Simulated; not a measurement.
Run this with the program, Python API and show what comes out.

Input file `ch4clfosn.xyz`:
```text
9

C     0.70990    0.84600    0.91460
O    -0.43680    0.02550    1.04780
Sn   -0.69340   -0.93900   -0.69170
F    -1.88380   -2.35810   -0.45460
Cl   -1.42270    0.55050   -2.34420
H     1.59050    0.33390    0.69080
H     0.83610    1.44460    1.85770
H     0.51060    1.65470    0.09450
H     0.87800   -1.60450   -1.13210
```

The script, `ip_ch4clfosn.py`:
```python
import dft as az

BASIS_SET = 'def2-TZVP'
XC = 'cam_b3lyp'


def single_point(molecule, charge=0, unpaired=0):
    calc = molecule.calculation().basis(gaussian=BASIS_SET).functional(XC)
    if charge:
        calc = calc.charge(charge)
    if unpaired:
        calc = calc.spin('collinear', total=unpaired)
    report = calc.run(threads=1, backend='cpu').report
    if report['published_state_doubts']:
        print('  doubts:', report['published_state_doubts'])
    return report['free_energy_ev']

geometry = az.Crystal.molecule_from_extxyz('ch4clfosn.xyz')

parent = single_point(geometry, 0, 0)
cation = single_point(geometry, 1, 1)
print(f'E(N)   = {parent:.5f} eV')
print(f'E(N-1) = {cation:.5f} eV  (1 unpaired)')
print(f'vertical ionisation energy {cation - parent:.3f} eV')
```

```console
$ python ip_ch4clfosn.py
E(N)   = -24222.94911 eV
E(N-1) = -24212.37695 eV  (1 unpaired)
vertical ionisation energy 10.572 eV
```

At this unrelaxed geometry removing an electron costs 10.57 eV.

Notes:
- Total energies depend on the basis set; only differences at equal settings carry meaning.
- The geometry is a force-field or estimated start, not a minimum of this method, and the basis set is short of its limit. All parts are taken at fixed geometry, without zero-point energy. At an unrelaxed start these energies can be a whole eV from those at the minimum, and a small affinity can change sign.
- def2 sets replace the cores of elements past krypton by effective core potentials.
- It ran for 88 s on 1 thread of Arm Neoverse V1 (shared host), peak memory 1.2 GiB.
